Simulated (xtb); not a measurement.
# C2H4Al2 (SMILES C=[C]1[AlH][AlH]1): levels of theory compared

Wanted: a comparison of 3 runs (GFN-FF, GFN2-xTB, GFN0-xTB) of C2H4Al2. 

The calculation is run with xtb 6.7.1.

3 further runs of the same task are left out: 1 that didn't finish, 2 set aside as unsound or not needed.

**1. The system as given**

The species is C2H4Al2 (8 atoms), meant as a singlet with charge 0. As SMILES, `C=[C]1[AlH][AlH]1`. Geometry: optimised at GFN2-xTB.

Bond lengths: C1–C2 1.337 Å, C2–Al3 2.098 Å, C2–Al4 2.098 Å, Al3–Al4 2.496 Å, C1–H5 1.083 Å, C1–H6 1.084 Å, Al3–H7 1.633 Å, Al4–H8 1.633 Å. Some angles: C1–C2–Al3 143.4°, C1–C2–Al4 143.5°, Al3–C2–Al4 73.0°, C2–Al3–Al4 53.5°, C2–Al4–Al3 53.5°, C2–C1–H5 123.1°, C2–C1–H6 123.0°, C2–Al3–H7 152.3°, Al4–Al3–H7 154.2°, C2–Al4–H8 152.3°.

**2. Energy and gradient at GFN-FF (run 1)**

File start.xyz:

```xyz
8
start
C     -0.48584     1.61074    -0.23640
C     -0.09690     0.34774    -0.03640
Al     1.58814    -0.89433     0.10064
Al    -0.79918    -1.60913     0.24457
H      0.21048     2.42840    -0.37693
H     -1.52679     1.90974    -0.27009
H      3.20109    -1.14718     0.10124
H     -1.99900    -2.70308     0.41767
```

On the command line:

```
xtb start.xyz --gff --grad > run.log
```

Output:

```text
* xtb version 6.7.1
[...]
         ::                     SUMMARY                     ::
         :::::::::::::::::::::::::::::::::::::::::::::::::::::
         :: total energy              -0.954557408217 Eh    ::
         :: gradient norm              0.057821991279 Eh/a0 ::
         ::.................................................::
         :: bond energy               -0.985726226420 Eh    ::
         :: angle energy               0.004060849601 Eh    ::
         :: torsion energy             0.000057355799 Eh    ::
         :: repulsion energy           0.034484858943 Eh    ::
         :: electrostat energy        -0.004299362107 Eh    ::
         :: dispersion energy         -0.003147144808 Eh    ::
         :: HB energy                  0.000000000000 Eh    ::
         :: XB energy                  0.000000000000 Eh    ::
         :: bonded atm energy          0.000012260775 Eh    ::
         :: external energy            0.000000000000 Eh    ::
         :: add. restraining           0.000000000000 Eh    ::
         :: total charge               0.000000000000 e     ::
[...]
molecular dipole:
                 x           y           z       tot (Debye)
 q only:        0.051      -0.166       0.021       0.445
           -------------------------------------------------
          | TOTAL ENERGY               -0.954557408217 Eh   |
          | GRADIENT NORM               0.057821991279 Eh/α |
           -------------------------------------------------
########################################################################
[WARNING] Runtime exception occurred
-1- gfnff_setup: Could not read topology file.
########################################################################
[...]
```

Standard error:

```text
normal termination of xtb
```

Wall time 0.014 s (1 thread of Arm Neoverse V1, shared host).

**3. Energy and forces at GFN2-xTB (run 2)**

File .CHRG:

```
0
```

File .UHF:

```
0
```

File geom.xyz:

```xyz
8

C     -0.485841     1.610737    -0.236404
C     -0.096903     0.347742    -0.036399
Al     1.588137    -0.894328     0.100639
Al    -0.799181    -1.609128     0.244569
H      0.210483     2.428396    -0.376926
H     -1.526788     1.909739    -0.270087
H      3.201090    -1.147181     0.101240
H     -1.998997    -2.703077     0.417667
```

On the command line:

```
xtb geom.xyz --gfn 2 --grad --json -P 1 | tee xtb.out
```

Output:

```text
* xtb version 6.7.1
[...]
          :  # basis functions                  32          :
[...]
          :  # electrons                        18          :
[...]
          :  Hamiltonian                  GFN2-xTB          :
[...]
          :  net charge                          0          :
          :  unpaired electrons                  0          :
[...]
   *** convergence criteria satisfied after 16 iterations ***
[...]
         ::                     SUMMARY                     ::
         :::::::::::::::::::::::::::::::::::::::::::::::::::::
         :: total energy              -8.321494694172 Eh    ::
         :: gradient norm              0.000834813513 Eh/a0 ::
         :: HOMO-LUMO gap              2.012303710590 eV    ::
         ::.................................................::
         :: SCC energy                -8.429332216162 Eh    ::
         :: -> isotropic ES            0.017360910470 Eh    ::
         :: -> anisotropic ES          0.010543658095 Eh    ::
         :: -> anisotropic XC         -0.013639503559 Eh    ::
         :: -> dispersion             -0.003975797416 Eh    ::
         :: repulsion energy           0.107837521990 Eh    ::
         :: add. restraining           0.000000000000 Eh    ::
         :: total charge               0.000000000000 e     ::
         :::::::::::::::::::::::::::::::::::::::::::::::::::::
[...]
         9        2.0000           -0.3260215              -8.8715 (HOMO)
        10                         -0.2520707              -6.8592 (LUMO)
[...]
          | TOTAL ENERGY               -8.321494694172 Eh   |
          | GRADIENT NORM               0.000834813513 Eh/α |
          | HOMO-LUMO GAP               2.012303710590 eV   |
           -------------------------------------------------
[...]
```

Standard error:

```text
normal termination of xtb
```

Wall time 0.028 s (1 thread of Arm Neoverse V1, shared host).

**4. Energy and gradient at GFN0-xTB (run 3)**

File xtb.inp:

```
$chrg 0
$spin 0
$end
```

File start.xyz:

```xyz
8

C     -0.485841     1.610737    -0.236404
C     -0.096903     0.347742    -0.036399
Al     1.588137    -0.894328     0.100639
Al    -0.799181    -1.609128     0.244569
H      0.210483     2.428396    -0.376926
H     -1.526788     1.909739    -0.270087
H      3.201090    -1.147181     0.101240
H     -1.998997    -2.703077     0.417667
```

On the command line:

```
xtb start.xyz --grad --gfn 0 --input xtb.inp | tee xtb.out
```

Output:

```text
* xtb version 6.7.1
[...]
          :  # basis functions                  36          :
[...]
          :  # electrons                        18          :
[...]
 Zeroth order Hamiltonian       ...        0 min,  0.000 sec ( 15.598%)
[...]
         ::                     SUMMARY                     ::
         :::::::::::::::::::::::::::::::::::::::::::::::::::::
         :: total energy              -8.993273585108 Eh    ::
         :: gradient norm              0.031778328617 Eh/a0 ::
         :: HOMO-LUMO gap              1.846625296533 eV    ::
         ::.................................................::
         :: H0 energy                 -9.039686347832 Eh    ::
         :: repulsion energy           0.103855259807 Eh    ::
         :: electrostat energy        -0.055826885643 Eh    ::
         :: -> Gsolv                   0.000000000000 Eh    ::
         ::    -> Gsasa                0.000000000000 Eh    ::
         ::    -> Gshift               0.000000000000 Eh    ::
         :: dispersion energy         -0.001615611440 Eh    ::
         :: short-range corr.          0.000000000000 Eh    ::
         :: add. restraining           0.000000000000 Eh    ::
         :: total charge               0.000000000000 e     ::
         :::::::::::::::::::::::::::::::::::::::::::::::::::::
[...]
         9        2.0000           -0.3921761             -10.6717 (HOMO)
        10                         -0.3243138              -8.8250 (LUMO)
[...]
          | TOTAL ENERGY               -8.993273585108 Eh   |
          | GRADIENT NORM               0.031778328617 Eh/α |
          | HOMO-LUMO GAP               1.846625296533 eV   |
           -------------------------------------------------
[...]
```

Standard error:

```text
normal termination of xtb
```

It took 0.023 s on 1 thread of Arm Neoverse V1, shared host.

**5. Overview of the runs**

```
run     level  energy (Eh)  dipole moment (D)  dispersion energy (kJ/mol)  largest force (eV/Å)  wall time
  1    GFN-FF    -0.954557               0.45                       -8.26                 1.630    0.014 s
  2  GFN2-xTB    -8.321495               0.68                      -10.44                 0.028    0.028 s
  3  GFN0-xTB    -8.993274               3.21                       -4.24                 1.068    0.023 s
```

**6. Results**

| quantity | value |
| --- | --- |
| run 3: total energy | -8.99327 Eh |
| run 3: dipole moment | 3.21 D |
| run 3: HOMO energy | -10.67 eV |
| run 3: LUMO energy | -8.82 eV |
| run 3: HOMO–LUMO gap | 1.85 eV |
| run 3: dispersion energy | -4.24 kJ/mol |
| run 3: largest force on an atom | 1.068 eV/Å |
| run 3: mean polarisability (D4 model) | 77.7 bohr³ |

In words: The dipole moment (its size) runs from 0.45 D (GFN-FF) to 3.21 D (GFN0-xTB). The two dipoles point in opposite directions. Force-field and semi-empirical energies have zeros of their own, so their totals don't compare. All runs together took 0.065 s, the longest 0.028 s.
